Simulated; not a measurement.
**CH9FGe2N2: single point in a Gaussian basis**

The task is a single point in a Gaussian basis, for CH9FGe2N2.

Program: an electronic-structure code through its Python package. Level of theory: B3LYP+D4/def2-SVP. These are calculated values, not measurements.

**1. The structure**

Bond lengths: C1–N2 1.459 Å, N2–Ge3 1.872 Å, Ge3–N4 1.865 Å, N4–Ge5 1.865 Å, Ge5–F6 1.756 Å, C1–H7 1.113 Å, C1–H8 1.110 Å, C1–H9 1.111 Å, N2–H10 1.046 Å, Ge3–H11 1.550 Å, Ge3–H12 1.550 Å, N4–H13 1.044 Å, Ge5–H14 1.550 Å, Ge5–H15 1.550 Å. Angles (14 of 24 angles, heavy atoms first): C1–N2–Ge3 108.8°, N2–Ge3–N4 109.7°, Ge3–N4–Ge5 107.1°, N4–Ge5–F6 109.4°, C1–N2–H10 107.8°, Ge3–N2–H10 106.8°, N2–C1–H7 110.9°, N2–C1–H8 109.3°, N2–C1–H9 110.2°, N2–Ge3–H11 109.7°, N2–Ge3–H12 109.4°, N4–Ge3–H11 109.6°, N4–Ge3–H12 109.2°, Ge3–N4–H13 106.8°.

No structure file is read: the coordinates are typed or built in the script.

**2. The code**

File ch9fge2n2.py:

```python
# -*- coding: utf-8 -*-
"""Electronic structure of the CH9FGe2N2 molecule."""

import dft
import numpy as np


def main():
    geometry_ang = [
        ("C", [-2.3479, -0.7026, -0.1935]),
        ("N", [-1.0454, -0.2104, -0.6292]),
        ("Ge", [-0.1784, 0.5769, 0.8306]),
        ("N", [1.4788, 1.2426, 0.2921]),
        ("Ge", [2.5089, -0.2186, -0.2395]),
        ("F", [4.0838, 0.3424, -0.7762]),
        ("H", [-2.9727, 0.1272, 0.205]),
        ("H", [-2.876, -1.1574, -1.0579]),
        ("H", [-2.2215, -1.4861, 0.5841]),
        ("H", [-1.2087, 0.5489, -1.3292]),
        ("H", [0.0221, -0.4779, 1.949]),
        ("H", [-1.0435, 1.7419, 1.3754]),
        ("H", [1.3094, 1.8199, -0.5616]),
        ("H", [1.8028, -0.9577, -1.4051]),
        ("H", [2.6882, -1.1891, 0.956]),
    ]
    geometry = dft.Crystal.molecule()
    for symbol, xyz in geometry_ang:
        geometry = geometry.atom(symbol, xyz)

    setup = geometry.calculation().basis(gaussian="def2-SVP").functional("b3lyp", dispersion="d4").forces()
    print(setup.to_yaml())
    report = setup.session().plan(threads=1).execute().report

    print(f"E = {report['free_energy_ev']:.6f} eV = {report['free_energy_ev'] / 27.211386246:.7f} Ha")
    print("converged:", report["converged"], " doubts:", report["published_state_doubts"] or "none")

    field = report["mean_field"]
    print("<S^2> =", round(abs(field["state"]["spin_squared"]), 4), " relativity:", field["relativity"])
    print("passes:", field["passes"])
    if "symmetry" in field:
        print("occupied orbitals by irrep:", field["symmetry"]["occupied"])

    symbols = [site.symbol for site in geometry.cartesian_sites]
    forces = np.array(report["forces_ev_ang"])
    print("largest force", round(float(np.linalg.norm(forces, axis=1).max()), 4), "eV/A, rms", round(float(np.sqrt((forces ** 2).mean())), 4))

    charges = report["charge_distribution"]
    print("dipole moment", round(4.803205 * float(np.linalg.norm(charges["dipole_moment_e_ang"])), 3), "D")
    print("Mulliken:", [(s, round(q, 3)) for s, q in zip(symbols, charges["mulliken_charges_e"])])


if __name__ == "__main__":
    main()
```

**3. The run**

Started as:

```sh
$ python ch9fge2n2.py
```

Log:

```text
crystal:
  periodic: [false, false, false]
  atoms:
    - { symbol: C, position_ang: [-2.3479, -0.7026, -0.1935] }
    - { symbol: "N", position_ang: [-1.0454, -0.2104, -0.6292] }
    - { symbol: Ge, position_ang: [-0.1784, 0.5769, 0.8306] }
    - { symbol: "N", position_ang: [1.4788, 1.2426, 0.2921] }
    - { symbol: Ge, position_ang: [2.5089, -0.2186, -0.2395] }
    - { symbol: F, position_ang: [4.0838, 0.3424, -0.7762] }
    - { symbol: H, position_ang: [-2.9727, 0.1272, 0.205] }
    - { symbol: H, position_ang: [-2.876, -1.1574, -1.0579] }
    - { symbol: H, position_ang: [-2.2215, -1.4861, 0.5841] }
    - { symbol: H, position_ang: [-1.2087, 0.5489, -1.3292] }
    - { symbol: H, position_ang: [0.0221, -0.4779, 1.949] }
    - { symbol: H, position_ang: [-1.0435, 1.7419, 1.3754] }
    - { symbol: H, position_ang: [1.3094, 1.8199, -0.5616] }
    - { symbol: H, position_ang: [1.8028, -0.9577, -1.4051] }
    - { symbol: H, position_ang: [2.6882, -1.1891, 0.956] }
basis:
  gaussian:
    orbitals: def2-SVP
hamiltonian:
  xc: b3lyp
  dispersion: d4
output:
  forces: true

E = -119901.695051 eV = -4406.3060208 Ha
converged: True  doubts: none
<S^2> = 0.0  relativity: none
passes: {'evaluations': 16, 'products': 13}
occupied orbitals by irrep: [{'A': 51}, {'A': 51}]
largest force 0.9312 eV/A, rms 0.313
dipole moment 3.304 D
Mulliken: [('C', 0.086), ('N', -0.415), ('Ge', 0.529), ('N', -0.491), ('Ge', 0.74), ('F', -0.388), ('H', 0.006), ('H', 0.022), ('H', 0.03), ('H', 0.117), ('H', -0.087), ('H', -0.1), ('H', 0.144), ('H', -0.092), ('H', -0.099)]
```

Run time: 11 s. Hardware: 1 thread of Intel Xeon Platinum 8488C (Sapphire Rapids), shared host; peak memory 0.56 GiB.

Lines on the test bed's own set-up are left out of the output.

A comment line of the script is reworded here; the code is as run.

**4. Size and end state of the run**

From the engine's report, whether the script printed it or not:

| item | value |
| --- | --- |
| SCF cycles in all | 18 |
| orbitals | 165 |
| total energy (eV) | -119901.69505 |

**5. The same input on the command line**

The engine's input of that run, saved to a file, gives the whole log.

File input.yaml:

```yaml
crystal:
  periodic: [false, false, false]
  atoms:
    - { symbol: C, position_ang: [-2.3479, -0.7026, -0.1935] }
    - { symbol: "N", position_ang: [-1.0454, -0.2104, -0.6292] }
    - { symbol: Ge, position_ang: [-0.1784, 0.5769, 0.8306] }
    - { symbol: "N", position_ang: [1.4788, 1.2426, 0.2921] }
    - { symbol: Ge, position_ang: [2.5089, -0.2186, -0.2395] }
    - { symbol: F, position_ang: [4.0838, 0.3424, -0.7762] }
    - { symbol: H, position_ang: [-2.9727, 0.1272, 0.205] }
    - { symbol: H, position_ang: [-2.876, -1.1574, -1.0579] }
    - { symbol: H, position_ang: [-2.2215, -1.4861, 0.5841] }
    - { symbol: H, position_ang: [-1.2087, 0.5489, -1.3292] }
    - { symbol: H, position_ang: [0.0221, -0.4779, 1.949] }
    - { symbol: H, position_ang: [-1.0435, 1.7419, 1.3754] }
    - { symbol: H, position_ang: [1.3094, 1.8199, -0.5616] }
    - { symbol: H, position_ang: [1.8028, -0.9577, -1.4051] }
    - { symbol: H, position_ang: [2.6882, -1.1891, 0.956] }
basis:
  gaussian: { orbitals: def2-SVP }
hamiltonian:
  xc: b3lyp
  dispersion: d4
output:
  forces: true
```

Started as:

```sh
$ dft run input.yaml --threads 1 --pin off --max-ram 4096MiB --backend cpu --events-out ev --progress --plain --runs-dir out
```

Log, shortened:

```text
Warning: RAYON_NUM_THREADS=1 ignored (pool sized by the plan → 1); use --threads N
[...]
Functional definition: B3LYP
[...]
1657 factors; integrals over basis functions are off by at most 1.4e-3 eV
[...]
mean field -119901.12043545 eV, -4406.2849041042 hartree, gradient 5.7e-5 eV, S^2 0.000000; 0 other end points of the search recorded, 0 dependent functions left out
[...]
reference -119901.12074296 eV, -4406.2849154052 hartree; 51, 51 occupied and 114, 114 virtual orbitals, 1657 factors
Total energy: -119901.69505101 eV, -4406.3060208368 hartree
Atom 0 at    -2.347900    -0.702600    -0.193500 Å, force    -0.249381    -0.060656    -0.415303 eV/Å
Atom 1 at    -1.045400    -0.210400    -0.629200 Å, force     0.130827     0.782690    -0.099382 eV/Å
Atom 2 at    -0.178400     0.576900     0.830600 Å, force    -0.109989     0.419418     0.287631 eV/Å
[...]
Atom 5 at     4.083800     0.342400    -0.776200 Å, force    -0.279944    -0.032193     0.083097 eV/Å
Atom 6 at    -2.972700     0.127200     0.205000 Å, force    -0.283279    -0.385412     0.128531 eV/Å
Atom 7 at    -2.876000    -1.157400    -1.057900 Å, force    -0.036831     0.018045     0.308273 eV/Å
Atom 8 at    -2.221500    -1.486100     0.584100 Å, force    -0.119391     0.233988    -0.192346 eV/Å
Atom 9 at    -1.208700     0.548900    -1.329200 Å, force     0.274132    -0.772381     0.441958 eV/Å
Atom 10 at     0.022100    -0.477900     1.949000 Å, force     0.026265     0.039984    -0.257518 eV/Å
Atom 11 at    -1.043500     1.741900     1.375400 Å, force     0.034659     0.065710     0.038792 eV/Å
Atom 12 at     1.309400     1.819900    -0.561600 Å, force     0.243490    -0.206427     0.746350 eV/Å
Atom 13 at     1.802800    -0.957700    -1.405100 Å, force     0.372030     0.104882    -0.110998 eV/Å
Atom 14 at     2.688200    -1.189100     0.956000 Å, force     0.122199     0.283609    -0.056495 eV/Å
Dipole moment:    -0.684476    -0.014296    -0.066639 e Å
```

It took 11 s on 1 thread of Intel Xeon Platinum 8488C (Sapphire Rapids), shared host; peak memory 0.5 GiB.

Script and command line differ by 0.000 meV in the energy.

**6. What came out**

| quantity | value |
| --- | --- |
| total energy | -119901.6951 eV |
| largest force | 0.931 eV/Å |
| dipole moment | 3.30 D |

What this shows: Forces reach 0.93 eV/Å, so the atoms aren't at rest. Caveats:
- The geometry is a force-field or estimated start, not a minimum of this method, and the basis set is short of its limit.
- b3lyp holds the VWN-RPA fit, as in Gaussian; the form of ORCA and Turbomole is b3lyp5.
